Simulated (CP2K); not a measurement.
# AM1 run of C2H7BO (SMILES CCBO), part 2 of 2

CP2K 2026.2. The steps go on from the part before.

## 3. The distorted shape at the same level

molecule.pdb

```
HETATM    1 C    MOL A   1      -0.820   1.122   0.228  1.00  0.00           C
HETATM    2 C    MOL A   1      -0.412  -0.318   0.532  1.00  0.00           C
HETATM    3 B    MOL A   1       0.581  -0.942  -0.511  1.00  0.00           B
HETATM    4 O    MOL A   1       0.512  -2.227  -0.935  1.00  0.00           O
HETATM    5 H    MOL A   1      -1.387   1.187  -0.704  1.00  0.00           H
HETATM    6 H    MOL A   1      -1.442   1.545   1.020  1.00  0.00           H
HETATM    7 H    MOL A   1       0.322   1.954   0.082  1.00  0.00           H
HETATM    8 H    MOL A   1      -1.301  -0.947   0.674  1.00  0.00           H
HETATM    9 H    MOL A   1       0.117  -0.340   1.498  1.00  0.00           H
HETATM   10 H    MOL A   1       1.485  -0.300  -0.976  1.00  0.00           H
HETATM   11 H    MOL A   1      -0.225  -2.711  -0.551  1.00  0.00           H
END
```

calc.inp

```
&GLOBAL
   PROJECT calc
   RUN_TYPE ENERGY
   PRINT_LEVEL MEDIUM
&END GLOBAL

&FORCE_EVAL
   METHOD Quickstep
   &DFT
      &QS
         METHOD AM1
         EPS_DEFAULT 1.0E-10
         &SE
            &COULOMB
               CUTOFF [angstrom] 50
               RC_RANGE [angstrom] 0
            &END COULOMB
            &EXCHANGE
               CUTOFF [angstrom] 50
               RC_RANGE [angstrom] 0
            &END EXCHANGE
         &END SE
      &END QS
      &POISSON
         PERIODIC NONE
         POISSON_SOLVER ANALYTIC
      &END POISSON
      &SCF
         SCF_GUESS ATOMIC
         EPS_SCF 1.0E-07
         MAX_SCF 150
         ADDED_MOS 8
         &DIAGONALIZATION
            ALGORITHM STANDARD
         &END DIAGONALIZATION
         &MIXING
            METHOD DIRECT_P_MIXING
            ALPHA 0.4
         &END MIXING
      &END SCF
      &PRINT
         &MOMENTS
            PERIODIC F
            REFERENCE COM
            MAX_MOMENT 1
         &END MOMENTS
         &MO ON
            ENERGIES T
            OCCUPATION_NUMBERS T
            NDIGITS 6
            &EACH
               QS_SCF 0
            &END EACH
            ADD_LAST NUMERIC
         &END MO
         &HIRSHFELD OFF
         &END HIRSHFELD
      &END PRINT
   &END DFT
   ! structure
   &SUBSYS
      &CELL
         ABC 12.9 14.7 12.5
         PERIODIC NONE
      &END CELL
      &TOPOLOGY
         COORD_FILE_NAME molecule.pdb
         COORD_FILE_FORMAT PDB
         CONN_FILE_FORMAT OFF
         &CENTER_COORDINATES
         &END CENTER_COORDINATES
      &END TOPOLOGY
   &END SUBSYS
&END FORCE_EVAL
```

The run is started by

```console
$ OMP_NUM_THREADS=1 cp2k.psmp -i calc.inp > calc.out 2>&1
```

The program printed:

```text
CP2K| version string:                                       CP2K version 2026.2
 CP2K| Input file name                                                  calc.inp

 GLOBAL| Basis set file name                                           BASIS_SET
 GLOBAL| Potential file name                                           POTENTIAL
 GLOBAL| Coordinate file name                                       molecule.pdb
 GLOBAL| Method name                                                        CP2K
 GLOBAL| Project name                                                       calc
 GLOBAL| Run type                                                         ENERGY
 GLOBAL| FFT library                                                       FFTW3
 GLOBAL| Diagonalization library                                       ScaLAPACK
 GLOBAL| Global print level                                               MEDIUM
 GLOBAL| Total number of message passing processes                             1
 GLOBAL| Number of threads for this process                                    1
 GLOBAL| CPU model name                     Intel(R) Xeon(R) Processor @ 2.50GHz

 CELL| Volume [angstrom^3]:                                          2370.375000
 CELL| Vector a [angstrom]:      12.900     0.000     0.000   |a| =    12.900000
 CELL| Vector b [angstrom]:       0.000    14.700     0.000   |b| =    14.700000
 CELL| Vector c [angstrom]:       0.000     0.000    12.500   |c| =    12.500000
 CELL| Angle (b,c), alpha [degree]:                                    90.000000
 CELL| Angle (a,c), beta  [degree]:                                    90.000000
 CELL| Angle (a,b), gamma [degree]:                                    90.000000
 CELL| Numerically orthorhombic:                                             YES
 CELL| Periodicity                                                          NONE

                                   2008 - 2015

 SEMIEMPIRICAL|                             Coulomb Integral cutoff/taper values
 SEMIEMPIRICAL| Cutoff [a.u.]                                             94.486
 SEMIEMPIRICAL| Taper  [a.u.]                                             94.486
 SEMIEMPIRICAL| Range  [a.u.]                                              0.000

 SEMIEMPIRICAL|                            Exchange Integral cutoff/taper values
 SEMIEMPIRICAL| Cutoff [a.u.]                                             94.486
 SEMIEMPIRICAL| Taper  [a.u.]                                             94.486
 SEMIEMPIRICAL| Range  [a.u.]                                              0.000

 ATOMIC KIND INFORMATION

  1. Atomic kind: C                                     Number of atoms:       2

     Orbital Basis Set                                             Carbon_STO-6G

       Number of orbital shell sets:                                           2
       Number of orbital shells:                                               2
       Number of primitive Cartesian functions:                               12
       Number of Cartesian basis functions:                                    4
       Number of spherical basis functions:                                    4
       Norm type:                                                              2

     AE Potential information for                                         Carbon
       Gaussian exponent of the core charge distribution:               3.373250
       Electronic configuration (s p d ...):                       2   2   0   0

  2. Atomic kind: B                                     Number of atoms:       1

     Orbital Basis Set                                              Boron_STO-6G

       Number of orbital shell sets:                                           2
       Number of orbital shells:                                               2
       Number of primitive Cartesian functions:                               12
       Number of Cartesian basis functions:                                    4
       Number of spherical basis functions:                                    4
       Norm type:                                                              2

     AE Potential information for                                          Boron
       Gaussian exponent of the core charge distribution:               2.974420
       Electronic configuration (s p d ...):                       2   1   0   0

  3. Atomic kind: O                                     Number of atoms:       1

     Orbital Basis Set                                             Oxygen_STO-6G

       Number of orbital shell sets:                                           2
       Number of orbital shells:                                               2
       Number of primitive Cartesian functions:                               12
       Number of Cartesian basis functions:                                    4
       Number of spherical basis functions:                                    4
       Norm type:                                                              2

     AE Potential information for                                         Oxygen
       Gaussian exponent of the core charge distribution:               3.753049
       Electronic configuration (s p d ...):                       2   4   0   0

  4. Atomic kind: H                                     Number of atoms:       7

     Orbital Basis Set                                           Hydrogen_STO-6G

       Number of orbital shell sets:                                           1
       Number of orbital shells:                                               1
       Number of primitive Cartesian functions:                                6
       Number of Cartesian basis functions:                                    1
       Number of spherical basis functions:                                    1
       Norm type:                                                              2

     AE Potential information for                                       Hydrogen
       Gaussian exponent of the core charge distribution:              12.500000
       Electronic configuration (s p d ...):                       1   0   0   0

 MOLECULE KIND INFORMATION

 All atoms are their own molecule, skipping detailed information

 TOTAL NUMBERS AND MAXIMUM NUMBERS

  Total number of            - Atomic kinds:                                   4
                             - Atoms:                                         11
                             - Shell sets:                                    15
                             - Shells:                                        15
                             - Primitive Cartesian functions:                 90
                             - Cartesian basis functions:                     23
                             - Spherical basis functions:                     23

  Maximum angular momentum of the orbital basis functions:                     1

 MODULE QUICKSTEP: ATOMIC COORDINATES IN ANGSTROM

   Atom Kind Element         X             Y             Z       Z(eff)     Mass
      1    1 C     6      5.608500      8.850500      6.217000   4.0000  12.0107
      2    1 C     6      6.016500      7.410500      6.521000   4.0000  12.0107
      3    2 B     5      7.009500      6.786500      5.478000   3.0000  10.8110
      4    3 O     8      6.940500      5.501500      5.054000   6.0000  15.9994
      5    4 H     1      5.041500      8.915500      5.285000   1.0000   1.0079
      6    4 H     1      4.986500      9.273500      7.009000   1.0000   1.0079
      7    4 H     1      6.750500      9.682500      6.071000   1.0000   1.0079
      8    4 H     1      5.127500      6.781500      6.663000   1.0000   1.0079
      9    4 H     1      6.545500      7.388500      7.487000   1.0000   1.0079
     10    4 H     1      7.913500      7.428500      5.013000   1.0000   1.0079
     11    4 H     1      6.203500      5.017500      5.438000   1.0000   1.0079

 SCF PARAMETERS         Density guess:                                    ATOMIC
                        --------------------------------------------------------
                        max_scf:                                             150
                        max_scf_history:                                       0
                        max_diis:                                              4
                        --------------------------------------------------------
                        eps_scf:                                        1.00E-07
                        eps_scf_history:                                0.00E+00
                        eps_diis:                                       1.00E-01
                        eps_eigval:                                     1.00E-05
                        --------------------------------------------------------
                        level_shift [a.u.]:                             0.000000
                        added MOs                                         8    0
                        --------------------------------------------------------
                        Mixing method:                           DIRECT_P_MIXING
                        --------------------------------------------------------
                        No outer SCF

 PW_GRID| Information for grid number                                          1
 PW_GRID| Cutoff [a.u.]                                                      1.0
 PW_GRID| spherical cutoff:                                                   NO
 PW_GRID|   Bounds   1             -6       5                Points:          12
 PW_GRID|   Bounds   2             -7       7                Points:          15
 PW_GRID|   Bounds   3             -6       5                Points:          12
 PW_GRID| Volume element (a.u.^3)   7.406         Volume (a.u.^3)     15996.0836
 PW_GRID| Grid span                                                    FULLSPACE

 POISSON| Solver                                                        ANALYTIC
 POISSON| Periodicity                                                       NONE

 Extrapolation method: initial_guess

 Number of electrons:                                                         24
 Number of occupied orbitals:                                                 12
 Number of molecular orbitals:                                                20

 Number of orbital functions:                                                 23
 Number of independent orbital functions:                                     23

 SCF WAVEFUNCTION OPTIMIZATION

  Step     Update method      Time    Convergence         Total energy    Change
  ------------------------------------------------------------------------------
     1 P_Mix/Diag. 0.40E+00    0.0     0.74259683       -20.3496459869 -2.03E+01
     2 P_Mix/Diag. 0.40E+00    0.0     0.45122966       -22.6450842355 -2.30E+00
     3 P_Mix/Diag. 0.40E+00    0.0     0.27270514       -24.3287428733 -1.68E+00
     4 P_Mix/Diag. 0.40E+00    0.0     0.16817931       -25.4536322681 -1.12E+00
     5 P_Mix/Diag. 0.40E+00    0.0     0.10694197       -26.1716579125 -7.18E-01
     6 P_Mix/Diag. 0.40E+00    0.0     0.06827965       -26.6188346023 -4.47E-01
     7 DIIS/Diag.  0.70E-02    0.0     0.07070976       -26.8934627360 -2.75E-01
     8 DIIS/Diag.  0.43E-03    0.0     0.00145634       -27.3164335645 -4.23E-01
     9 DIIS/Diag.  0.11E-02    0.0     0.00710558       -27.3164281609  5.40E-06
    10 DIIS/Diag.  0.39E-02    0.0     0.00757554       -27.3162995672  1.29E-04
    11 DIIS/Diag.  0.38E-03    0.0     0.00115827       -27.3164347525 -1.35E-04
    12 DIIS/Diag.  0.77E-04    0.0     0.00022285       -27.3164362162 -1.46E-06
    13 DIIS/Diag.  0.26E-04    0.0     0.00007034       -27.3164362828 -6.66E-08
    14 DIIS/Diag.  0.61E-05    0.0     0.00001081       -27.3164362899 -7.19E-09
    15 DIIS/Diag.  0.16E-05    0.0     0.00000507       -27.3164362902 -2.93E-10
    16 DIIS/Diag.  0.42E-06    0.0     0.00000075       -27.3164362903 -2.41E-11
    17 DIIS/Diag.  0.15E-06    0.0     0.00000011       -27.3164362903 -7.67E-13
    18 DIIS/Diag.  0.96E-07    0.0     0.00000005       -27.3164362903 -7.82E-14

  *** SCF run converged in    18 steps ***

  Core-core repulsion energy [eV]:                           1463.16570844375701
  Core Hamiltonian energy [eV]:                             -1162.90884750634882
  Two-electron integral energy [eV]:                        -2087.14978884994252
  Electronic energy [eV]:                                   -2206.48374193132031

  Total energy [eV]:                                         -743.31803348756307

  Atomic reference energy [eV]:                               740.32706999200661
  Heat of formation [kcal/mol]:                               -68.97326221748276

 MO| EIGENVALUES AND OCCUPATION NUMBERS
 MO|
 MO|  Index      Eigenvalue [a.u.]        Eigenvalue [eV]             Occupation
 MO|      1              -1.386878             -37.738883               2.000000
 MO|      2              -1.204436             -32.774359               2.000000
 MO|      3              -0.886588             -24.125288               2.000000
 MO|      4              -0.772044             -21.008392               2.000000
 MO|      5              -0.615832             -16.757639               2.000000
 MO|      6              -0.563965             -15.346266               2.000000
 MO|      7              -0.538124             -14.643100               2.000000
 MO|      8              -0.499990             -13.605421               2.000000
 MO|      9              -0.475605             -12.941861               2.000000
 MO|     10              -0.461591             -12.560529               2.000000
 MO|     11              -0.416603             -11.336332               2.000000
 MO|     12              -0.395556             -10.763631               2.000000
 MO|     13               0.085367               2.322967               0.000000
 MO|     14               0.096821               2.634624               0.000000
 MO|     15               0.104705               2.849177               0.000000
 MO|     16               0.152045               4.137348               0.000000
 MO|     17               0.162678               4.426688               0.000000
 MO|     18               0.164763               4.483429               0.000000
 MO|     19               0.176008               4.789423               0.000000
 MO|     20               0.184119               5.010130               0.000000
 MO| Sum:                                                              24.000000
 MO| E(Fermi):           -0.395556 a.u.        -10.763631 eV
 MO| Band gap:            0.480924 a.u.         13.086598 eV

 POPULATION ANALYSIS

  # Atom   Element   Kind        Atomic population                    Net charge
       1      C         1                 4.191847                     -0.191847
       2      C         1                 4.283534                     -0.283534
       3      B         2                 2.811884                      0.188116
       4      O         3                 6.303741                     -0.303741
       5      H         4                 0.930355                      0.069645
       6      H         4                 0.928026                      0.071974
       7      H         4                 0.930600                      0.069400
       8      H         4                 0.928898                      0.071102
       9      H         4                 0.910609                      0.089391
      10      H         4                 0.993917                      0.006083
      11      H         4                 0.786589                      0.213411
 # Total charge                          24.000000                      0.000000

 SE_DIPOLE| Dipole type                                             non-periodic
 SE_DIPOLE| Moment [a.u.]           0.44668947       0.02263973      -0.38969935
 SE_DIPOLE| Moment [Debye]          1.13537127       0.05754444      -0.99051685
 SE_DIPOLE| Derivative [a.u.]       0.00000000       0.00000000       0.00000000

 ENERGY| Total FORCE_EVAL ( QS ) energy [hartree]            -27.316436290264910

 MEMORY| Estimated peak process memory [MiB]                                 186

 -------------------------------------------------------------------------------
 ----                             MULTIGRID INFO                            ----
 -------------------------------------------------------------------------------
 total grid count     :          1806              cutoff [a.u.]            1.00

 -------------------------------------------------------------------------------
 -                                                                             -
 -                                T I M I N G                                  -
 -                                                                             -
 -------------------------------------------------------------------------------
 SUBROUTINE                       CALLS  ASD         SELF TIME        TOTAL TIME
                                MAXIMUM       AVERAGE  MAXIMUM  AVERAGE  MAXIMUM
 CP2K                                 1  1.0    0.010    0.010    0.145    0.145
 qs_energies                          1  2.0    0.000    0.000    0.115    0.115
 scf_env_do_scf                       1  3.0    0.000    0.000    0.111    0.111
 scf_env_do_scf_inner_loop           18  4.0    0.002    0.002    0.110    0.110
 qs_scf_new_mos                      18  5.0    0.001    0.001    0.082    0.082
 calculate_dm_sparse                 18  6.0    0.000    0.000    0.045    0.045
 cp_dbcsr_plus_fm_fm_t               18  7.0    0.001    0.001    0.045    0.045
 dbcsr_multiply_generic              18  8.0    0.002    0.002    0.032    0.032
 qs_ks_update_qs_env                 18  5.0    0.000    0.000    0.021    0.021
 rebuild_ks_matrix                   18  6.0    0.000    0.000    0.020    0.020
 build_se_fock_matrix                18  7.0    0.001    0.001    0.020    0.020
 make_m2s                            36  9.0    0.001    0.001    0.017    0.017
 dbcsr_complete_redistribute         54  8.3    0.006    0.006    0.016    0.016
 copy_dbcsr_to_fm                    18  6.0    0.001    0.001    0.015    0.015
 build_fock_matrix_coulomb           18  8.0    0.005    0.005    0.014    0.014
 -------------------------------------------------------------------------------

 -------------------------------------------------------------------------------
```

It took 1.6 s on 1 thread of Intel Xeon at 2.50GHz (Skylake/Cascade Lake), shared host; peak memory 0.19 GiB.

## 4. Summary of results

What follows sums up all 2 parts.

At AM1:

| quantity | value |
| --- | --- |
| first shape: total energy | -27.35238 Eh |
| first shape: dipole moment | 1.49 D |
| first shape: HOMO energy | -10.82 eV |
| first shape: LUMO energy | 2.32 eV |
| first shape: HOMO–LUMO gap | 13.14 eV |
| first shape: heat of formation | -91.5 kcal/mol |
| distorted shape: total energy | -27.31644 Eh |
| distorted shape: dipole moment | 1.51 D |
| distorted shape: HOMO energy | -10.76 eV |
| distorted shape: LUMO energy | 2.32 eV |
| distorted shape: HOMO–LUMO gap | 13.09 eV |
| distorted shape: heat of formation | -69.0 kcal/mol |
| energy change with the C1–H7 bond stretched from 1.092 to 1.420 Å | 0.978 eV |

What this shows: With the C1–H7 bond stretched from 1.092 to 1.420 Å the energy rises by 0.98 eV (22.6 kcal/mol). The first shape isn't relaxed at this level, so the change isn't measured from a minimum.
